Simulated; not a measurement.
**C7H8 (cycloheptatriene) at HF/STO-3G**

Aim: the vertical ionisation energy of C7H8 (cycloheptatriene) at HF/STO-3G, from 2 runs. 

The results are computed with an electronic-structure code.

23 further runs of the same task are left out: 23 set aside as unsound or not needed. Runs told in other sessions of the task aren't counted.

## 1. The molecule

The species is C7H8 (15 atoms), meant as a singlet with charge 0. As SMILES, `C1=CC=CCC=C1`. The shape is that of a PBE0-D4/def2-TZVP optimisation.

Bond lengths: C1–C2 1.357 Å, C2–C3 1.436 Å, C3–C4 1.343 Å, C4–C5 1.495 Å, C5–C6 1.495 Å, C1–C7 1.436 Å, C6–C7 1.343 Å, C1–H8 1.086 Å, C2–H9 1.086 Å, C3–H10 1.087 Å, C4–H11 1.086 Å, C5–H12 1.090 Å, C5–H13 1.097 Å, C6–H14 1.086 Å, C7–H15 1.087 Å. Some angles: C1–C2–C3 125.5°, C2–C1–C7 125.5°, C2–C3–C4 124.9°, C3–C4–C5 121.3°, C4–C5–C6 106.8°, C5–C6–C7 121.3°, C1–C7–C6 124.9°, C1–C2–H9 117.2°, C3–C2–H9 116.7°, C2–C1–H8 117.2°.

## 2. A single-point energy at HF/STO-3G

job.yaml

```yaml
crystal:
  periodic: [false, false, false]
  atoms:
    - {symbol: C, position_ang: [-0.835120, -0.078770, 1.392580]}
    - {symbol: C, position_ang: [0.472550, -0.428390, 1.495360]}
    - {symbol: C, position_ang: [1.333660, -0.768530, 0.397280]}
    - {symbol: C, position_ang: [1.245670, -0.249970, -0.838600]}
    - {symbol: C, position_ang: [0.327950, 0.892080, -1.137990]}
    - {symbol: C, position_ang: [-1.067850, 0.368570, -1.020440]}
    - {symbol: C, position_ang: [-1.580730, 0.010660, 0.168220]}
    - {symbol: H, position_ang: [-1.400940, 0.004360, 2.316380]}
    - {symbol: H, position_ang: [0.863310, -0.601020, 2.494350]}
    - {symbol: H, position_ang: [2.093760, -1.520590, 0.591580]}
    - {symbol: H, position_ang: [1.859820, -0.655060, -1.636960]}
    - {symbol: H, position_ang: [0.516290, 1.305270, -2.128780]}
    - {symbol: H, position_ang: [0.482450, 1.687460, -0.398080]}
    - {symbol: H, position_ang: [-1.678030, 0.290820, -1.915020]}
    - {symbol: H, position_ang: [-2.632790, -0.256880, 0.220090]}
basis:
  gaussian: {orbitals: STO-3G}
hamiltonian: {xc: hf}
output: {orbitals: {seedname: orbitals}}
accuracy: high
```

Started as:

```
$ dft run job.yaml --threads 1 --pin off --max-ram 3480MiB --events-out events.jsonl --progress --plain --runs-dir runs
```

The log of the run:

```text
Warning: RAYON_NUM_THREADS=1 ignored (pool sized by the plan → 1); use --threads N
Functional definition: HF
  name "HF"
  exchange = exact_x
  correlation = 0
988 factors; integrals over basis functions are off by at most 2.0e-9 eV
mean field evaluation 1: about -7247.4615 eV, gradient 1.7e1 eV
mean field evaluation 2: about -7247.8099 eV, gradient 1.7e1 eV
mean field evaluation 4: about -7249.0877 eV, gradient 1.6e0 eV
mean field evaluation 8: about -7249.0975 eV, gradient 1.5e-2 eV
mean field -7249.09752237 eV, -266.3994203323 hartree, gradient 8.3e-8 eV, S^2 0.000000; 0 other end points of the search recorded, 0 dependent functions left out
reference -7249.09752237 eV, -266.3994203323 hartree; 25, 25 occupied and 18, 18 virtual orbitals, 988 factors
Total energy: -7249.09752237 eV, -266.3994203323 hartree
```

Run time: 1.4 s. Hardware: 1 thread of Arm Neoverse N1, shared host; peak memory 0.11 GiB.

## 3. The doublet cation at the same level

in.yaml

```yaml
crystal:
  periodic: [false, false, false]
  atoms:
    - symbol: C
      position_ang: [-0.835120, -0.078770, 1.392580]
    - symbol: C
      position_ang: [0.472550, -0.428390, 1.495360]
    - symbol: C
      position_ang: [1.333660, -0.768530, 0.397280]
    - symbol: C
      position_ang: [1.245670, -0.249970, -0.838600]
    - symbol: C
      position_ang: [0.327950, 0.892080, -1.137990]
    - symbol: C
      position_ang: [-1.067850, 0.368570, -1.020440]
    - symbol: C
      position_ang: [-1.580730, 0.010660, 0.168220]
    - symbol: H
      position_ang: [-1.400940, 0.004360, 2.316380]
    - symbol: H
      position_ang: [0.863310, -0.601020, 2.494350]
    - symbol: H
      position_ang: [2.093760, -1.520590, 0.591580]
    - symbol: H
      position_ang: [1.859820, -0.655060, -1.636960]
    - symbol: H
      position_ang: [0.516290, 1.305270, -2.128780]
    - symbol: H
      position_ang: [0.482450, 1.687460, -0.398080]
    - symbol: H
      position_ang: [-1.678030, 0.290820, -1.915020]
    - symbol: H
      position_ang: [-2.632790, -0.256880, 0.220090]
basis:
  gaussian:
    orbitals: STO-3G
total_charge: 1
magnetization:
  spin_polarized: true
  initial_magnetization: 1
hamiltonian:
  xc: hf
accuracy: high
output:
  orbitals: {seedname: orbitals}
```

Started as:

```
$ dft run in.yaml --threads 1 --pin off --max-ram 3480MiB --events-out events.jsonl --progress --plain --runs-dir runs
```

The log of the run:

```text
Warning: RAYON_NUM_THREADS=1 ignored (pool sized by the plan → 1); use --threads N
[... 4 set-up lines as earlier in the session ...]
989 factors; integrals over basis functions are off by at most 2.0e-9 eV
mean field evaluation 1: about -7241.7186 eV, gradient 1.2e1 eV
mean field evaluation 2: about -7242.0409 eV, gradient 1.2e1 eV
mean field evaluation 4: about -7243.5250 eV, gradient 2.1e0 eV
mean field evaluation 8: about -7243.8701 eV, gradient 2.3e-1 eV
mean field evaluation 16: about -7243.8684 eV, gradient 2.8e-8 eV
mean field evaluation 32: about -7242.9570 eV, gradient 3.9e0 eV
mean field evaluation 64: about -7240.2694 eV, gradient 1.1e1 eV
mean field -7243.86842911 eV, -266.2072546995 hartree, gradient 3.6e-8 eV, S^2 1.141839; 0 other end points of the search recorded, 0 dependent functions left out
reference -7243.86842911 eV, -266.2072546995 hartree; 25, 24 occupied and 18, 19 virtual orbitals, 989 factors
Total energy: -7243.86842911 eV, -266.2072546995 hartree
```

It took 3 s on 1 thread of Arm Neoverse N1, shared host; peak memory 0.13 GiB.

## 4. Summary of results

Level: HF/STO-3G.

| quantity | value |
| --- | --- |
| singlet C7H8: total energy | -266.39942 Eh |
| singlet C7H8: HOMO energy | -6.48 eV |
| singlet C7H8: LUMO energy | 6.19 eV |
| singlet C7H8: HOMO–LUMO gap | 12.67 eV |
| doublet cation: total energy | -266.20725 Eh |
| doublet cation: HOMO energy (highest over α and β) | -14.72 eV |
| doublet cation: LUMO energy (lowest over α and β) | -4.44 eV |
| doublet cation: ⟨S²⟩ | 1.142 |
| vertical ionisation energy (to the doublet cation) | 5.229 eV |

Removing an electron at fixed nuclei costs 5.23 eV (121 kcal/mol). −ε(HOMO) before ionisation, 6.48 eV, is 1.25 eV above this ionisation energy. In a minimal basis such a difference can be off by several eV, whatever the method. ⟨S²⟩ (doublet cation) is 1.14 where a pure doublet has 0.75: the reference is spin-contaminated.
